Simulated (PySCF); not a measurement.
# C2H6BF3Se: NMR shieldings, spin-spin couplings

Wanted: NMR shieldings, spin-spin couplings for C2H6BF3Se (`C[Se+](C)[B-](F)(F)F`).

Computed with PySCF 2.14.0 and routines of our own; the level stands in each step. Atoms count from 0.

## 1. The system as given

13 atoms, charge 0, multiplicity 1; geometry from: GFN2-xTB.

## 2. Optimising the geometry at PBE0-D3(BJ)/def2-SVP

The job: settings as JSON, then the geometry in Å.

```
{"job": {"xc": "PBE0", "basis": "def2-SVP", "d3": "d3bj", "grid": 1, "maxiter": 30, "shake": 0.01, "kind": "geom"}, "charge": 0, "multiplicity": 1}
C      0.020550     1.707780    -0.025860
Se     0.252670     0.129030     1.056860
C      1.532710    -0.766680    -0.103360
B     -1.563330    -0.995610     0.226600
F     -1.413580    -2.242500     0.680430
F     -1.386470    -0.826270    -1.087330
F     -2.603000    -0.302320     0.740850
H     -0.709000     2.367800     0.475860
H     -0.385220     1.446080    -0.985000
H      0.946270     2.253250    -0.116050
H      1.089890    -0.945360    -1.057520
H      1.812790    -1.710080     0.382240
H      2.411540    -0.132030    -0.198030
```

Started as:

```sh
OMP_NUM_THREADS=1 python heavy_run.py task.json out
```

The driver reads the jobs from task.json and runs them one after another.

Log:

```text
step   0  E = -2804.65154540  max force = 0.022396
step   1  E = -2804.65392671  max force = 0.006553
step   2  E = -2804.65419556  max force = 0.002268
step   3  E = -2804.65427409  max force = 0.001140
step   4  E = -2804.65430469  max force = 0.000893
step   5  E = -2804.65434228  max force = 0.001762
step   6  E = -2804.65434676  max force = 0.002572
step   7  E = -2804.65439159  max force = 0.001835
step   8  E = -2804.65445446  max force = 0.002849
step   9  E = -2804.65448497  max force = 0.002382
step  10  E = -2804.65452205  max force = 0.001282
step  11  E = -2804.65449619  max force = 0.001048
step  12  E = -2804.65449828  max force = 0.000529
step  13  E = -2804.65450312  max force = 0.000173
step  14  E = -2804.65450756  max force = 0.000235
step  15  E = -2804.65451412  max force = 0.000282
step  16  E = -2804.65452104  max force = 0.000326
optimisation converged
```

Wall time 1.8 min (1 thread of Intel Xeon 6975P-C, shared host); peak memory 0.58 GiB.

Step by step:

```tsv
step	energy from step 0 (eV)	largest force component (eV/Å)
0	0.0000	1.1516
1	-0.0648	0.3370
2	-0.0721	0.1166
3	-0.0743	0.0586
4	-0.0751	0.0459
5	-0.0761	0.0906
6	-0.0762	0.1323
7	-0.0774	0.0944
8	-0.0792	0.1465
9	-0.0800	0.1225
10	-0.0810	0.0659
11	-0.0803	0.0539
12	-0.0804	0.0272
13	-0.0805	0.0089
14	-0.0806	0.0121
15	-0.0808	0.0145
16	-0.0810	0.0168
```

Close pairs (by a distance rule), those that changed most:

```tsv
bond	before (Å)	after (Å)	change (Å)
Se1–B3	2.292	2.324	+0.032
C2–H10	1.067	1.097	+0.030
C0–H8	1.074	1.097	+0.024
C0–H9	1.078	1.097	+0.019
B3–F5	1.337	1.355	+0.019
Se1–C2	1.946	1.933	-0.013
B3–F4	1.335	1.345	+0.010
C2–H12	1.088	1.097	+0.009
```

The next job starts from the end point, and lists it.

```tsv
at the end point	value
rotational constants (GHz, main isotopes)	2.458, 1.330, 1.211
dipole moment (D)	4.59
```

## 3. NMR shieldings: PBE0/pcJ-1 Se:dyall-v2z, non-relativistic

The job: settings as JSON, then the geometry in Å.

```
{"job": {"kind": "hnmr", "xc": "PBE0", "basis": {"default": "pcJ-1", "Se": "dyall-v2z"}, "rel": "nr"}, "charge": 0, "multiplicity": 1}
C     -0.271019     1.684430     0.120115
Se     0.315686     0.088448     1.043006
C      1.652170    -0.501990    -0.223272
B     -1.390350    -1.251719     0.210071
F     -1.026498    -2.472841     0.641451
F     -1.252853    -1.032930    -1.120384
F     -2.465512    -0.685510     0.789475
H     -1.142204     2.062379     0.670863
H     -0.571099     1.408555    -0.898863
H      0.527359     2.436821     0.115002
H      1.184329    -0.582028    -1.212550
H      1.980917    -1.495300     0.109388
H      2.502495     0.191140    -0.231446
```

With the program's defaults for keys left out, this is: PBE0/pcJ-1 Se:dyall-v2z GIAO NMR shielding, non-relativistic, Gaussian nuclei, gas phase.

Log:

```text
non-relativistic SCF
coarse grid: 53608 points
cycle   1  E = -2805.1352807824  dE = -1.764e+01  |g| = 2.197e+00  |ddm| = 2.939e+00
cycle   2  E = -2805.0475613038  dE =  8.772e-02  |g| = 1.511e+00  |ddm| = 1.037e+00
cycle   3  E = -2805.2207445042  dE = -1.732e-01  |g| = 6.166e-01  |ddm| = 8.686e-01
cycle   4  E = -2805.2641740141  dE = -4.343e-02  |g| = 4.955e-02  |ddm| = 3.085e-01
cycle   5  E = -2805.2645089274  dE = -3.349e-04  |g| = 1.347e-02  |ddm| = 4.115e-02
cycle   6  E = -2805.2645373121  dE = -2.838e-05  |g| = 3.946e-03  |ddm| = 9.738e-03
cycle   7  E = -2805.2645402549  dE = -2.943e-06  |g| = 7.756e-04  |ddm| = 2.558e-03
final grid: 113744 points
cycle   8  E = -2805.2644151294  dE =  8.138e-09  |g| = 1.070e-03  |ddm| = 1.242e-03
cycle   9  E = -2805.2644149861  dE =  1.434e-07  |g| = 1.489e-03  |ddm| = 1.138e-03
cycle  10  E = -2805.2644152717  dE = -2.856e-07  |g| = 6.385e-05  |ddm| = 6.710e-04
cycle  11  E = -2805.2644152721  dE = -3.893e-10  |g| = 8.625e-06  |ddm| = 2.824e-05
converged SCF energy = -2805.2644152721
check of the scalar solution
cycle   1  E = -2805.2644152721  dE = -2.805e+03  |FDS-SDF| = 8.625e-06
cycle   2  E = -2805.2644152721  dE = -4.547e-12  |FDS-SDF| = 1.023e-05
converged, E = -2805.2644152721

Field gradients (au) and densities at the nuclei (bohr^-3)
atom        Vxx        Vyy        Vzz        centre      nuclear mean
  0 C     -0.1258    -0.1545     0.2803        125.201        125.199
  1 Se     0.8332     3.9047    -4.7378      26786.570      26766.195
  2 C     -0.1229    -0.1565     0.2794        125.201        125.199
  3 B     -0.0716    -0.0854     0.1570         70.447         70.446
  4 F     -0.5737    -0.9584     1.5320        444.612        444.586
  5 F     -0.5432    -0.9655     1.5087        444.607        444.581
  6 F     -0.5747    -0.9552     1.5299        444.612        444.586
  7 H     -0.1339    -0.1499     0.2837          0.465          0.465
  8 H     -0.1344    -0.1456     0.2800          0.466          0.466
  9 H     -0.1380    -0.1493     0.2873          0.469          0.469
 10 H     -0.1344    -0.1456     0.2800          0.466          0.466
 11 H     -0.1340    -0.1498     0.2838          0.466          0.466
 12 H     -0.1380    -0.1493     0.2873          0.469          0.469

Core orbital energies (eV)
atom   shell        mean    spread
  1 Se 1s       -12360.859   0.000
  1 Se 2s        -1584.258   0.000
  1 Se 3s         -215.728   0.000
  1 Se 4s          -21.440   0.000
  1 Se 2p        -1421.201   0.083
  1 Se 3p         -159.193   0.285
  1 Se 3d          -59.199   0.277

Shielding tensors (ppm)
atom      isotropic    diamagn.    paramagn.     s11        s22        s33       span
  0 C       167.34      253.32      -85.98     151.33     159.96     190.73      39.39
  1 Se     1751.83     3003.42    -1251.59    1521.48    1721.83    2012.17     490.69
  2 C       167.56      253.27      -85.72     151.90     159.84     190.93      39.02
  3 B        97.81      189.54      -91.73      89.23      99.64     104.54      15.30
  4 F       307.33      469.17     -161.84     232.26     323.67     366.05     133.79
  5 F       324.20      472.07     -147.87     258.94     344.65     369.01     110.07
  6 F       307.90      469.63     -161.72     234.02     323.05     366.64     132.62
  7 H        29.52       30.04       -0.52      23.93      26.20      38.44      14.51
  8 H        29.24       30.67       -1.43      23.35      28.47      35.90      12.54
  9 H        29.58       30.13       -0.55      23.67      26.57      38.51      14.84
 10 H        29.23       30.59       -1.36      23.30      28.57      35.83      12.53
 11 H        29.56       30.02       -0.46      23.97      26.16      38.54      14.57
 12 H        29.58       30.10       -0.52      23.65      26.57      38.52      14.87
```

Run time: 47 s. Hardware: 1 thread of Intel Xeon 6975P-C, shared host; peak memory 1.5 GiB.

## 4. Spin-spin couplings: PBE0/pcJ-1 Se:dyall-v2z, non-relativistic

The job, as its differences from that of step 3:

```diff
@@ -1,2 +1,2 @@
-{"job": {"kind": "hnmr", "xc": "PBE0", "basis": {"default": "pcJ-1", "Se": "dyall-v2z"}, "rel": "nr"}, "charge": 0, "multiplicity": 1}
+{"job": {"kind": "hj", "xc": "PBE0", "basis": {"default": "pcJ-1", "Se": "dyall-v2z"}, "rel": "nr", "atoms": [1]}, "charge": 0, "multiplicity": 1}
 C     -0.271019     1.684430     0.120115
```

With the program's defaults for keys left out, this is: PBE0/pcJ-1 Se:dyall-v2z indirect spin-spin coupling, non-relativistic, Gaussian nuclei, gas phase.

Log:

```text
non-relativistic SCF
coarse grid: 53608 points
cycle   1  E = -2805.1352807824  dE = -1.764e+01  |g| = 2.197e+00  |ddm| = 2.939e+00
cycle   2  E = -2805.0475613038  dE =  8.772e-02  |g| = 1.511e+00  |ddm| = 1.037e+00
cycle   3  E = -2805.2207445042  dE = -1.732e-01  |g| = 6.166e-01  |ddm| = 8.686e-01
cycle   4  E = -2805.2641740141  dE = -4.343e-02  |g| = 4.955e-02  |ddm| = 3.085e-01
cycle   5  E = -2805.2645089274  dE = -3.349e-04  |g| = 1.347e-02  |ddm| = 4.115e-02
cycle   6  E = -2805.2645373121  dE = -2.838e-05  |g| = 3.946e-03  |ddm| = 9.738e-03
cycle   7  E = -2805.2645402549  dE = -2.943e-06  |g| = 7.756e-04  |ddm| = 2.558e-03
final grid: 113744 points
cycle   8  E = -2805.2644151294  dE =  8.138e-09  |g| = 1.070e-03  |ddm| = 1.242e-03
cycle   9  E = -2805.2644149861  dE =  1.434e-07  |g| = 1.489e-03  |ddm| = 1.138e-03
cycle  10  E = -2805.2644152717  dE = -2.856e-07  |g| = 6.385e-05  |ddm| = 6.710e-04
cycle  11  E = -2805.2644152721  dE = -3.893e-10  |g| = 8.625e-06  |ddm| = 2.824e-05
converged SCF energy = -2805.2644152721
two-component SCF
cycle   1  E = -2805.2644152721  dE = -2.805e+03  |FDS-SDF| = 8.625e-06
cycle   2  E = -2805.2644152721  dE =  9.095e-12  |FDS-SDF| = 1.023e-05
converged, E = -2805.2644152721

Indirect spin-spin couplings
  i        j     bonds      J/Hz   K/1e19 T2/J   anisotropy/Hz
  1  77Se   0  13C    1      -63.07     -108.98       110.2
  1  77Se   2  13C    1      -63.24     -109.28       110.3
  1  77Se   3  11B    1        0.41        0.55        55.6
  1  77Se   4  19F    2      132.40       61.12       278.5
  1  77Se   5  19F    2       47.85       22.09       180.1
  1  77Se   6  19F    2      127.11       58.68       270.9
  1  77Se   7   1H    2       30.35       13.19       -20.3
  1  77Se   8   1H    2       -0.65       -0.28       -13.7
  1  77Se   9   1H    2        5.25        2.28       -15.0
  1  77Se  10   1H    2       -0.55       -0.24       -13.7
  1  77Se  11   1H    2       30.59       13.29       -20.3
  1  77Se  12   1H    2        5.17        2.25       -14.9
```

Run time: 81 s. Hardware: 1 thread of Intel Xeon 6975P-C, shared host; peak memory 1.3 GiB.

## 5. NMR shieldings: PBE0/pcJ-1 Se:dyall-v2z, spin-free

The job, as its differences from that of step 4:

```diff
@@ -1,2 +1,2 @@
-{"job": {"kind": "hj", "xc": "PBE0", "basis": {"default": "pcJ-1", "Se": "dyall-v2z"}, "rel": "nr", "atoms": [1]}, "charge": 0, "multiplicity": 1}
+{"job": {"kind": "hnmr", "xc": "PBE0", "basis": {"default": "pcJ-1", "Se": "dyall-v2z"}, "rel": "sf"}, "charge": 0, "multiplicity": 1}
 C     -0.271019     1.684430     0.120115
```

Method: PBE0/pcJ-1 Se:dyall-v2z GIAO NMR shielding, spin-free X2C, Gaussian nuclei, gas phase.

Log:

```text
spin-free SCF
coarse grid: 53608 points
cycle   1  E = -2833.8206430995  dE =  4.331e-01  |g| = 8.253e-01  |ddm| = 2.872e+00
cycle   2  E = -2833.7456057951  dE =  7.504e-02  |g| = 1.130e+00  |ddm| = 9.504e-01
cycle   3  E = -2833.9203003567  dE = -1.747e-01  |g| = 4.123e-02  |ddm| = 5.286e-01
cycle   4  E = -2833.9205152692  dE = -2.149e-04  |g| = 2.918e-02  |ddm| = 5.707e-02
cycle   5  E = -2833.9206115347  dE = -9.627e-05  |g| = 5.405e-03  |ddm| = 1.992e-02
cycle   6  E = -2833.9206138506  dE = -2.316e-06  |g| = 1.057e-03  |ddm| = 3.080e-03
final grid: 113744 points
cycle   7  E = -2833.9206216178  dE = -1.097e-07  |g| = 1.272e-03  |ddm| = 1.785e-03
cycle   8  E = -2833.9206214985  dE =  1.193e-07  |g| = 1.485e-03  |ddm| = 1.418e-03
cycle   9  E = -2833.9206218317  dE = -3.332e-07  |g| = 1.737e-04  |ddm| = 7.912e-04
cycle  10  E = -2833.9206218355  dE = -3.783e-09  |g| = 6.854e-05  |ddm| = 1.584e-04
converged SCF energy = -2833.9206218355
check of the scalar solution
cycle   1  E = -2833.9206218355  dE = -2.834e+03  |FDS-SDF| = 6.854e-05
cycle   2  E = -2833.9206218356  dE = -1.119e-10  |FDS-SDF| = 7.293e-05
converged, E = -2833.9206218356

Field gradients (au) and densities at the nuclei (bohr^-3)
atom        Vxx        Vyy        Vzz        centre      nuclear mean
  0 C     -0.1268    -0.1556     0.2823        125.776        125.774
  1 Se     0.9510     4.0650    -5.0160      36600.913      36552.664
  2 C     -0.1239    -0.1576     0.2815        125.776        125.774
  3 B     -0.0719    -0.0853     0.1572         70.667         70.666
  4 F     -0.5725    -0.9632     1.5357        449.362        449.343
  5 F     -0.5452    -0.9689     1.5141        449.357        449.338
  6 F     -0.5740    -0.9598     1.5338        449.362        449.343
  7 H     -0.1339    -0.1498     0.2837          0.466          0.466
  8 H     -0.1345    -0.1454     0.2799          0.466          0.466
  9 H     -0.1381    -0.1492     0.2873          0.469          0.469
 10 H     -0.1345    -0.1455     0.2800          0.466          0.466
 11 H     -0.1340    -0.1497     0.2837          0.466          0.466
 12 H     -0.1381    -0.1491     0.2872          0.469          0.469
without picture change
  1 Se                          -5.1784                     58352.620

Core orbital energies (eV)
atom   shell        mean    spread
  1 Se 1s       -12552.280   0.000
  1 Se 2s        -1628.448   0.000
  1 Se 3s         -223.025   0.000
  1 Se 4s          -21.824   0.000
  1 Se 2p        -1431.200   0.083
  1 Se 3p         -160.735   0.285
  1 Se 3d          -57.823   0.281

Shielding tensors (ppm)
atom      isotropic    diamagn.    paramagn.     s11        s22        s33       span
  0 C       165.75      253.37      -87.62     148.90     157.74     190.59      41.69
  1 Se     1743.73     3016.04    -1272.31    1510.06    1717.23    2003.90     493.84
  2 C       165.96      253.32      -87.36     149.46     157.62     190.78      41.33
  3 B        97.63      189.64      -92.00      89.10      99.45     104.35      15.25
  4 F       307.76      469.30     -161.54     232.26     324.77     366.25     133.99
  5 F       324.32      472.22     -147.90     258.68     344.98     369.30     110.62
  6 F       308.35      469.76     -161.42     234.01     324.19     366.84     132.83
  7 H        29.50       30.05       -0.56      23.97      26.19      38.32      14.35
  8 H        29.20       30.70       -1.50      23.39      28.44      35.77      12.38
  9 H        29.55       30.14       -0.59      23.72      26.55      38.37      14.65
 10 H        29.19       30.62       -1.43      23.34      28.54      35.70      12.36
 11 H        29.53       30.03       -0.50      24.01      26.15      38.42      14.41
 12 H        29.54       30.10       -0.56      23.70      26.54      38.38      14.68
```

Wall time 51 s (1 thread of Intel Xeon 6975P-C, shared host); peak memory 1.5 GiB.

## 6. Shieldings side by side

```tsv
run	Se1	C2	C0	F6	F4	B3	F5	time
step 3, PBE0/pcJ-1 Se:dyall-v2z, non-relativistic	1751.8	167.6	167.3	307.9	307.3	97.8	324.2	47 s
step 5, PBE0/pcJ-1 Se:dyall-v2z, spin-free	1743.7	166.0	165.7	308.3	307.8	97.6	324.3	51 s
```

## 7. Summary of results

| quantity | value |
| --- | --- |
| rotational constants (main isotopes) | 2.46, 1.33, 1.21 GHz |
| shieldings (step 3, PBE0/pcJ-1 Se:dyall-v2z, non-relativistic) | C0 167.3, Se1 1751.8, C2 167.6, B3 97.8, F4 307.3, F5 324.2, F6 307.9 ppm |
| largest reduced coupling (step 4, PBE0/pcJ-1 Se:dyall-v2z, non-relativistic) | Se1–C2: J = -63.2 Hz, K = -109·10¹⁹ T²/J |
| shieldings (step 5, PBE0/pcJ-1 Se:dyall-v2z, spin-free) | C0 165.7, Se1 1743.7, C2 166.0, B3 97.6, F4 307.8, F5 324.3, F6 308.3 ppm |

**Reading.** The optimisation took 16 steps and gained 0.081 eV; among the close pairs (by a distance rule), Se1–B3 changed most, from 2.292 to 2.324 Å. In step 3, Se1 has the widest tensor, 491 ppm. Se1 moves most between the runs, by 8 ppm; the labels say what changes from run to run.
